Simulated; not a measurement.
# Cl on a two-dimensional sheet of ZrS₂ of the 1H type: a probe moved over the surface at fixed height, part 4 of 4

A grid of calculations on Cl on a two-dimensional sheet of ZrS₂ of the 1H type (3 atoms of substrate and one adsorbate in a 1 × 1 cell), to see where the energy is lowest and how it rises around there.

DFT PBE+D3(BJ), scalar-relativistic, plane waves, PAW.

## (11) Grid point (3/6, 2/6) of the map's two axes

Contents of input.yaml:

```yaml
crystal:
  lattice:
    - [3.5417233247, 0.0, 0.0]
    - [-1.7708616623, 3.0672223724, 0.0]
    - [0.0, 0.0, 20.4514113202]
  atoms:
    - { symbol: Zr, position: [0.0, 0.0, 0.2726318283] }
    - { symbol: S, position: [0.3333333333, 0.6666666667, 0.3496781326] }
    - { symbol: S, position: [0.3333333333, 0.6666666667, 0.195585524] }
    - { symbol: Cl, position: [0.8333333333, 1.0, 0.51103619], spin: 1.0 }
basis:
  ecutwfc: 420
kpoints:
  mp_grid: { grid: [9, 9, 1] }
hamiltonian:
  xc: pbe
  pseudopotentials: { kind: paw, paw: { folder: soft_1 } }
  dispersion: d3bj
scf:
  occupations: { method: gaussian, width: 0.05 }
output:
  forces: true
  eigenvalues: true
  populations: true
  write_density: true
  write_potential: true
  elf: true
  volumetric_format: npy
magnetization:
  spin_polarized: true
efield:
  axis: 3
  dipole_correction: true
  ramp_width: 0.04
```

Launch:

```
$ dft run input.yaml --threads 1 --pin off --max-ram 3072MiB --backend cpu --events-out ev --progress --plain --runs-dir out
```

What it wrote:

```text
Warning: RAYON_NUM_THREADS=1 ignored (pool sized by the plan → 1); use --threads N
Engine: dft, aarch64-unknown-linux-gnu
Pseudopotentials: kind: paw
Pseudopotential: Zr, paw, valence charge 12, recommended cutoff 420 eV (normal), <dir>
Pseudopotential: S, paw, valence charge 6, recommended cutoff 420 eV (normal), <dir>
Pseudopotential: Cl, paw, valence charge 7, recommended cutoff 420 eV (normal), <dir>
Functional definition: PBE
  parameter kappa = 0.804
  parameter beta = 0.06672455060314922
  exchange = pbe_x(kappa = kappa, mu = beta*pi^2/3)
  correlation = pbe_c(beta = beta)
Crystal: 4 atoms, lattice volume = 222.169 Å³
Basis set: ecut = 420 eV, 4311 PW (Γ), exchange–correlation on 48×48×288 points (8 copies of the dense FFT grid, shifted against one another)
Bands: 20, of which v1, the nominal top of the filled ones, is band 16 counted from 1 (15 counted from 0)
Symmetry: 1 space group operations
k-points: 41 of 81 (time reversal used)
Non-local potential: Zr, projectors of the file, l = 0: 3, l = 1: 2, l = 2: 2, l = 3: 1
Non-local potential: S, projectors of the file, l = 0: 2, l = 1: 2, l = 2: 1
Non-local potential: Cl, projectors of the file, l = 0: 2, l = 1: 2, l = 2: 1
PAW form: soft (Blöchl's): semilocal exchange-correlation on the pseudo side does not see the compensation charge
PAW one-centre angular grid: Zr, 590 points (default); XC on 64 Gauss nodes
PAW one-centre angular grid: S, 110 points (default); XC on 64 Gauss nodes
PAW one-centre angular grid: Cl, 110 points (default); XC on 64 Gauss nodes
Starting moments: Σ|m| = 1 μB on 1 of 4 sites
Initial wavefunctions: pseudopotential atomic-orbital guess
Functional: x = pbe(κ = 0.804, μ = 0.2195149727645171), c = pbe(β = 0.06672455060314922)
SCF iter   1: F=—  HF=-7072.217608 eV  |F-HF|=—  |Δ(HF+E_count)|=         —  Δρ=1.53e-2 (↑1.40e-2 ↓1.53e-2)  dr2=2.90e0  dr2_m=2.53e-2  M=1.000 μB ∫|m|=1.005 μB  β_m=1.00  ethr=3.10e-3  p=-0.000 e·Å  D=-4.16e-7 V/Å  ΔV_dip=0.00 eV  dr2_dipole=1.10e-3  V_vac-E_F(+/−)=7.93/7.93 eV  ⟨swp⟩=11.6  Hψ=11902  notcnv=0
Mixer restart at iter 1: flushing history
efield: sawtooth ramp at fractional position 0.8333 (placed from the atoms, in the widest stretch of the axis that holds none; the zero of the levels goes with the place), width 0.0400; the density the first Hamiltonian is built on has a dipole p = -0.000 e·Å; the dipole correction subtracts the counter field D = -4.16e-7 V/Å, which shifts the + side's vacuum level by +0.00 eV against the − side's; the planar-averaged density in the ramp window peaks in size at 5.6e-7 e/Å³
preconditioner: auto → LDOS  [metal: Δε(μ)=0.007 eV  Ē_g=8.005 eV  σ=0.050 eV  W_gap=0.08  n_scr=12 (ndim 8)  ℏωp=11.9 eV  f_vac=0.515  D(μ)=4.66/eV (n_scr^D=12)]
spin=Collinear: LDOS preconditioning applied to the charge; magnetization (m = ρ↑ − ρ↓) channel mixes plain (no charge-response kernel on spin).
SCF iter   2: F=—  HF=-7071.598469 eV  |F-HF|=—  |Δ(HF+E_count)|=   6.19e-1  Δρ=8.61e-3 (↑7.09e-3 ↓8.61e-3)  dr2=6.08e-1  dr2_m=7.15e-3  M=1.000 μB ∫|m|=1.010 μB  β_m=0.40  ethr=3.10e-3  p=-0.036 e·Å  D=-2.95e-2 V/Å  ΔV_dip=0.60 eV  dr2_dipole=3.94e-4  V_vac-E_F(+/−)=8.03/7.43 eV  ⟨swp⟩=3.1  Hψ=3682  notcnv=0  defer=19
density mixer auto → msr1: a metal under ldos (density of states about μ 1.24 of a free-electron gas's, 12 screened modes)
SCF iter   3: F=—  HF=-7071.510036 eV  |F-HF|=—  |Δ(HF+E_count)|=   8.84e-2  Δρ=3.53e-3 (↑3.44e-3 ↓3.53e-3)  dr2=9.75e-2  dr2_m=5.72e-4  M=0.997 μB ∫|m|=1.012 μB  β_m=0.43  ethr=1.96e-3  p=-0.079 e·Å  D=-6.40e-2 V/Å  ΔV_dip=1.31 eV  dr2_dipole=1.41e-3  V_vac-E_F(+/−)=8.12/6.81 eV  ⟨swp⟩=2.1  Hψ=2690  notcnv=0  defer=19
SCF iter   4: F=—  HF=-7071.506555 eV  |F-HF|=—  |Δ(HF+E_count)|=   3.48e-3  Δρ=1.54e-3 (↑1.54e-3 ↓1.47e-3)  dr2=1.49e-2  dr2_m=5.56e-4  M=0.995 μB ∫|m|=1.013 μB  β_m=0.53  ethr=3.14e-4  p=-0.088 e·Å  D=-7.18e-2 V/Å  ΔV_dip=1.47 eV  dr2_dipole=8.06e-4  V_vac-E_F(+/−)=8.17/6.71 eV  ⟨swp⟩=2.3  Hψ=3107  notcnv=0  defer=22
SCF iter   5: F=—  HF=-7071.508331 eV  |F-HF|=—  |Δ(HF+E_count)|=   1.78e-3  Δρ=5.97e-4 (↑3.62e-4 ↓5.97e-4)  dr2=1.21e-3  dr2_m=3.42e-4  M=0.993 μB ∫|m|=1.010 μB  β_m=0.70  ethr=4.81e-5  p=-0.093 e·Å  D=-7.58e-2 V/Å  ΔV_dip=1.55 eV  dr2_dipole=3.13e-4  V_vac-E_F(+/−)=8.21/6.66 eV  ⟨swp⟩=2.7  Hψ=2671  notcnv=0  defer=22
SCF iter   6: F=—  HF=-7071.508852 eV  |F-HF|=—  |Δ(HF+E_count)|=   5.20e-4  Δρ=2.62e-4 (↑1.58e-4 ↓2.62e-4)  dr2=4.94e-4  dr2_m=7.42e-5  M=0.995 μB ∫|m|=1.013 μB  β_m=0.85  ethr=3.89e-6  p=-0.094 e·Å  D=-7.70e-2 V/Å  ΔV_dip=1.57 eV  dr2_dipole=2.38e-4  V_vac-E_F(+/−)=8.22/6.65 eV  ⟨swp⟩=1.9  Hψ=2534  notcnv=0  defer=22
SCF iter   7: F=—  HF=-7071.508924 eV  |F-HF|=—  |Δ(HF+E_count)|=   7.23e-5  Δρ=7.06e-5 (↑6.43e-5 ↓7.06e-5)  dr2=1.84e-4  dr2_m=9.21e-7  M=0.997 μB ∫|m|=1.017 μB  β_m=0.77  ethr=1.59e-6  p=-0.096 e·Å  D=-7.82e-2 V/Å  ΔV_dip=1.60 eV  dr2_dipole=7.81e-5  V_vac-E_F(+/−)=8.24/6.64 eV  ⟨swp⟩=2.0  Hψ=2533  notcnv=0  defer=22
SCF iter   8: F=—  HF=-7071.508914 eV  |F-HF|=—  |Δ(HF+E_count)|=   1.01e-5  Δρ=4.93e-5 (↑2.74e-5 ↓4.93e-5)  dr2=1.81e-5  dr2_m=8.53e-7  M=0.997 μB ∫|m|=1.018 μB  β_m=0.70  ethr=5.94e-7  p=-0.097 e·Å  D=-7.87e-2 V/Å  ΔV_dip=1.61 eV  dr2_dipole=4.01e-6  V_vac-E_F(+/−)=8.25/6.64 eV  ⟨swp⟩=1.0  Hψ=1648  notcnv=0  defer=22
SCF iter   9: F=—  HF=-7071.508913 eV  |F-HF|=—  |Δ(HF+E_count)|=   3.93e-7  Δρ=1.04e-5 (↑5.42e-6 ↓1.04e-5)  dr2=3.69e-6  dr2_m=4.07e-8  M=0.997 μB ∫|m|=1.018 μB  β_m=0.85  ethr=5.85e-8  p=-0.097 e·Å  D=-7.88e-2 V/Å  ΔV_dip=1.61 eV  dr2_dipole=1.95e-6  V_vac-E_F(+/−)=8.25/6.64 eV  ⟨swp⟩=2.2  Hψ=2405  notcnv=0  defer=22
SCF iter  10: F=—  HF=-7071.508914 eV  |F-HF|=—  |Δ(HF+E_count)|=   2.08e-7  Δρ=5.12e-6 (↑1.68e-6 ↓5.12e-6)  dr2=1.81e-7  dr2_m=1.65e-8  M=0.997 μB ∫|m|=1.018 μB  β_m=0.84  ethr=1.19e-8  p=-0.097 e·Å  D=-7.90e-2 V/Å  ΔV_dip=1.62 eV  dr2_dipole=2.99e-8  V_vac-E_F(+/−)=8.25/6.64 eV  ⟨swp⟩=1.4  Hψ=1797  notcnv=0  defer=22
SCF iter  11: F=—  HF=-7071.508914 eV  |F-HF|=—  |Δ(HF+E_count)|=   5.58e-8  Δρ=1.17e-6 (↑1.17e-6 ↓1.07e-6)  dr2=1.41e-8  dr2_m=1.04e-9  M=0.997 μB ∫|m|=1.018 μB  β_m=0.83  ethr=5.84e-10  p=-0.097 e·Å  D=-7.90e-2 V/Å  ΔV_dip=1.62 eV  dr2_dipole=3.11e-9  V_vac-E_F(+/−)=8.25/6.64 eV  ⟨swp⟩=2.6  Hψ=2645  notcnv=0  defer=22
SCF iter  12: F=-7071.508914 eV  HF=-7071.508914 eV  |F-HF|=1.21e-9  |Δ(HF+E_count)|=   1.39e-8  Δρ=4.35e-7 (↑3.08e-7 ↓4.35e-7)  dr2=1.33e-9  dr2_m=1.16e-10  M=0.997 μB ∫|m|=1.018 μB  ethr=4.53e-11  p=-0.097 e·Å  D=-7.90e-2 V/Å  ΔV_dip=1.62 eV  dr2_dipole=2.11e-10  V_vac-E_F(+/−)=8.25/6.64 eV  ⟨swp⟩=9.8  Hψ=12336  notcnv=0
SCF 1 converged in 12 iterations: F = -7071.508914 eV  dr2 = 1.33e-9
SCF converged after 12 iterations
Magnetization: 0.9974 μB (15.9987 up, 15.0013 down)
Absolute magnetization: 1.0178 μB (∫|ρ↑−ρ↓|, with the PAW one-centre terms)
Spin contamination: 0.0025 ħ² per cell (⟨S²⟩ above its minimum at these occupations)
Per-site moments (μB) at R_I (Å): [(-0.003477059470279443, 1.0648666816766517), (0.030735047266789425, 1.064866681676652), (0.025658546097015983, 1.0648666816766517), (0.910358164017091, 1.4609608714387499)]
Free energy (F): -7071.508914 eV
Harris-Foulkes:  -7071.508914 eV  (|F-HF|=1.21e-9)
Internal energy: -7071.505873 eV  (E = F + TS)
E sigma→0 (E₀):  -7071.507393 eV
Entropy (-TS):   -0.003041 eV (-0.760 meV/atom)
Fermi energy:    -2.151935 eV
Dipole field:    D = -0.079013 V/Å  (p = -0.097011 e·Å, saw-weighted, corrected)
Work function:   Φ+ = 8.2517 eV   Φ− = 6.6358 eV
Levels:          The Fermi level and band energies are counted from a zero that moves with the ramp; work functions are not
--- Per-component energies (eV) ---
  E_band       = -424.431648
  E_kinetic    = 676.134544
  E_local      = -11898.914263  (includes V_loc(G=0)·N_el)
  E_nonlocal   = 173.598804
  E_hartree    = 5601.837668
  E_xc         = -438.076949
  E_vxc        = -461.901718  (∫ρ·V_xc dr)
  E_paw        = -4839.287199  (= ΣΔE_a)
  E_vpaw       = -115.686620  (= ΣTr[D̂ρ^β])
  E_aug_tail   = 0.000087  (compensation charges beyond the density's cutoff)
  E_efield     = 0.003833  (sawtooth field / dipole correction)
  E_vefield    = -1.337143  (∫n·V_field dr)
  E_ewald      = 3654.135462
  E_disp       = -0.937858  (pairwise vdW)
  E_smearing   = -0.003041  (= −TS)
  E_closure    = -0.000000  (closes the sum)
  Σ components = -7071.508914   (vs F -7071.508914, Δ=0.00e0)
--- Forces (eV/Å), atoms counted from 1 ---
  atom   1  Zr     0.00043040    -0.00409023     0.21048269
  atom   2  S     -0.01725825    -0.00924060    -0.10767422
  atom   3  S      0.00906301     0.00560722    -0.02202691
  atom   4  Cl     0.00776543     0.00772378    -0.08077871
  max |Σ_I F_I| component: 2.84e-6 eV/Å
--- Band table (eV; the first three rows and the last of 82) ---
  k-point 0 ↑: bands = ["-50.7762", "-28.8041", "-28.6991", "-28.6972", "-15.7832", "-14.6275", "-13.4225", "-6.1322", "-3.8403", "-3.8401", "-3.4683", "-2.8865", "-2.8847", "-2.5982", "-2.5769", "-2.4247", "0.1742", "1.5304", "1.5311", "1.6373"]
  k-point 1 ↑: bands = ["-50.7728", "-28.7948", "-28.7400", "-28.7078", "-15.7388", "-14.5065", "-13.4020", "-5.9781", "-4.2091", "-3.7228", "-3.5801", "-3.1459", "-3.0840", "-2.8709", "-2.6399", "-2.2750", "-0.1234", "1.4959", "1.5681", "1.6308"]
  k-point 2 ↑: bands = ["-50.7640", "-28.8454", "-28.7709", "-28.7309", "-15.6229", "-14.1903", "-13.3477", "-5.6558", "-4.8723", "-4.1431", "-3.5255", "-3.5051", "-3.4231", "-3.1183", "-2.7723", "-2.3371", "-0.8066", "1.4891", "1.7116", "1.8185"]
  k-point 40 ↓: bands = ["-50.7517", "-29.0062", "-28.7933", "-28.7319", "-14.4171", "-13.5777", "-13.2085", "-5.8985", "-5.1181", "-4.8129", "-4.0212", "-3.3098", "-3.2981", "-2.6577", "-2.3233", "-1.9741", "-1.2489", "1.7274", "2.0654", "2.5274"]
--- Löwdin populations: 4 sites ---
  site symbol       q [e]    m [muB]
     0     Zr     11.2721    -0.0095
     1      S      6.2265     0.0405
     2      S      6.2871     0.0372
     3     Cl      7.0543     0.9294
  spilling = 0.005165 (of n_electrons = 31.000000)
```

It took 54 s on 1 thread of Arm Neoverse V1, shared host; peak memory 0.59 GiB.

From the log: work function 8.25 eV (top face), 6.64 eV (bottom face); dipole along +c -0.097 e·Å per cell.

Plane-averaged electrostatic potential energy of an electron across the slab, counted from the Fermi level:

z (Å), V (eV) and a bar:
```
     0.00       6.64 ############################
     0.28       6.63 ############################
     0.57       6.63 ############################
     0.85       6.63 ############################
     1.42       6.62 ############################
     1.70       6.60 ############################
     1.99       6.56 ############################
     2.27       6.45 ############################
     2.56       6.19 ###########################
     2.84       5.54 ##########################
     3.41       0.14 ###################
     3.69      -3.72 ##############
     3.98      -5.32 ###########
     4.26      -5.73 ###########
     4.54      -4.87 ############
     4.83      -5.68 ###########
     5.40     -13.17 #
     5.68     -13.59 
     5.96     -10.88 ####
     6.25      -6.57 ##########
     6.53      -4.64 ############
     6.82      -5.60 ###########
     7.39      -4.22 #############
     7.67      -0.92 #################
     7.95       3.42 #######################
     8.24       5.62 ##########################
     8.52       6.60 ############################
     8.81       7.05 ############################
     9.37       6.68 ############################
     9.66       4.85 #########################
     9.94       0.80 ####################
    10.23      -2.20 ################
    10.51      -2.90 ###############
    10.79      -1.13 #################
    11.36       6.24 ###########################
    11.65       7.47 #############################
    11.93       7.95 ##############################
    12.21       8.13 ##############################
    12.50       8.21 ##############################
    12.78       8.23 ##############################
    13.35       8.25 ##############################
    13.63       8.25 ##############################
    13.92       8.25 ##############################
    14.20       8.25 ##############################
    14.49       8.25 ##############################
    14.77       8.25 ##############################
    15.34       8.25 ##############################
    15.62       8.25 ##############################
    15.91       8.25 ##############################
    16.19       8.25 ##############################
```

Site by site:

```tsv
atom	moment in the atom's sphere (μB)	Löwdin electrons
Zr1	0.00	11.27
S2	0.03	6.23
S3	0.03	6.29
Cl4	0.91	7.05
```

The Löwdin counts miss 0.16 of the 31 electrons, which the atomic orbitals do not span, so they are no charges.

Density in a lattice plane of the grid's cell (edges 3.54 and 20.45 Å, at 0.000 of the third edge), which holds Zr and Cl.

Ten even steps from ' ' (0.00 e/Å³) to '@' (3.82 e/Å³):
```
            
            
            
            
            
            
            
            
..      ..::
--      --::
            
            
      ..    
%%--      --
@@==      ==
      ..    
            
            
            
            
```
Columns run along the first of these edges and rows up along the second, over one cell in 6 and 20 even steps from the bottom left corner. Atoms in the plane (fractional): Zr at (0.00, 0.27), Cl at (0.83, 0.51).

ELF in the same plane.

Values, 12 rows by 6 columns:
```
0.00 0.00 0.00 0.00 0.00 0.00
0.00 0.00 0.00 0.00 0.00 0.00
0.00 0.00 0.00 0.00 0.00 0.00
0.00 0.00 0.00 0.00 0.00 0.01
0.59 0.15 0.01 0.16 0.60 0.72
0.84 0.67 0.04 0.67 0.83 0.42
0.02 0.01 0.08 0.10 0.03 0.02
0.04 0.13 0.69 0.79 0.69 0.13
0.69 0.75 0.16 0.46 0.16 0.75
0.03 0.15 0.63 0.76 0.63 0.15
0.00 0.00 0.02 0.04 0.02 0.00
0.00 0.00 0.00 0.00 0.00 0.00
```
Columns run along the first of these edges and rows up along the second, over one cell in 6 and 12 even steps from the bottom left corner. Atoms in the plane (fractional): Zr at (0.00, 0.27), Cl at (0.83, 0.51).

Both are smooth fields of the valence electrons: close to the nuclei they are not physical.

Spin density (up less down) in a lattice plane of the grid's cell (edges 3.54 and 20.45 Å, at 0.000 of the third edge), which holds Zr and Cl.

Values in e/Å³, 12 rows by 6 columns:
```
0.00 0.00 0.00 0.00 0.00 0.00
0.00 0.00 0.00 0.00 0.00 0.00
0.00 0.00 0.00 0.00 0.00 0.00
0.00 0.00 0.00 0.00 0.00 0.00
0.00 0.00 0.00 0.00 0.00 0.00
0.27 0.04 0.00 0.05 0.29 0.01
0.00 0.00 0.00 0.00 0.00 0.00
0.00 0.00 0.00 0.00 0.00 0.00
0.00 0.00 0.00 0.00 0.00 0.00
0.00 0.00 0.00 0.00 0.00 0.00
0.00 0.00 0.00 0.00 0.00 0.00
0.00 0.00 0.00 0.00 0.00 0.00
```
Columns run along the first of these edges and rows up along the second, over one cell in 6 and 12 even steps from the bottom left corner. Atoms in the plane (fractional): Zr at (0.00, 0.27), Cl at (0.83, 0.51).

Maxima of ELF outside the ion cores: 0.93 beside S, off the lines to its neighbours, 1.0 Å from S; 0.92 beside Cl, off the lines to its neighbours, 0.9 Å from Cl; 0.87 on the S–Zr line, 0.9 Å from S.

## (12) All points together

10 points were computed, 26 more follow by symmetry. Energies in meV, from the lowest computed point:

```tsv
position of Cl4 along the second surface vector, from above S2 ↓, position of Cl4 along the first surface vector, from above S2 →	0/6	1/6	2/6	3/6	4/6	5/6
5/6	29.4	15.8	4.0	4.0	15.8	29.4
4/6	13.2	4.0	0.0	4.0	13.2	18.8
3/6	5.8	4.0	4.0	5.8	8.2	8.2
2/6	13.2	15.8	13.2	8.2	5.7	8.2
1/6	29.4	29.4	18.8	8.2	8.2	18.8
0/6	38.2	29.4	13.2	5.8	13.2	29.4
```

Energy (meV) at eleven even steps along the easiest path on the interpolated surface, from (2/6, 4/6) of the map's two axes: 0.0, 0.3, 1.5, 3.0, 4.5, 5.8, 6.4, 6.7, 6.4, 6.0, 5.7.

## (13) Results

What follows sums up all 4 parts.

```
                                                quantity                                                        value
                                            lowest point         a threefold hollow, (2/6, 4/6) of the map's two axes
                                  highest computed point  (0/6, 0/6) of the map's two axes, 38.2 meV above the lowest
                                     time for all points                             6.2 min on 1 thread, shared host
step 10, run with symmetry.detect false (against step 9)                                                 0.0 meV/atom
```

**Reading.** The lowest computed point is at a threefold hollow, (2/6, 4/6) of the map's two axes. There is a further well near a threefold hollow over a second-layer Zr atom, (4/6, 2/6) of the map's two axes (5.7 meV above the lowest at that grid point). The highest computed point, the top site over a surface S atom, (0/6, 0/6) of the map's two axes, lies 38.2 meV above the lowest. On the interpolated surface the easiest way out of the lowest well to the well at a threefold hollow over a second-layer Zr atom, (4/6, 2/6) of the map's two axes passes a barrier of about 6.7 meV. The host is rigid and the atom is kept to this plane, so wells and barriers of the map are not those of diffusion.
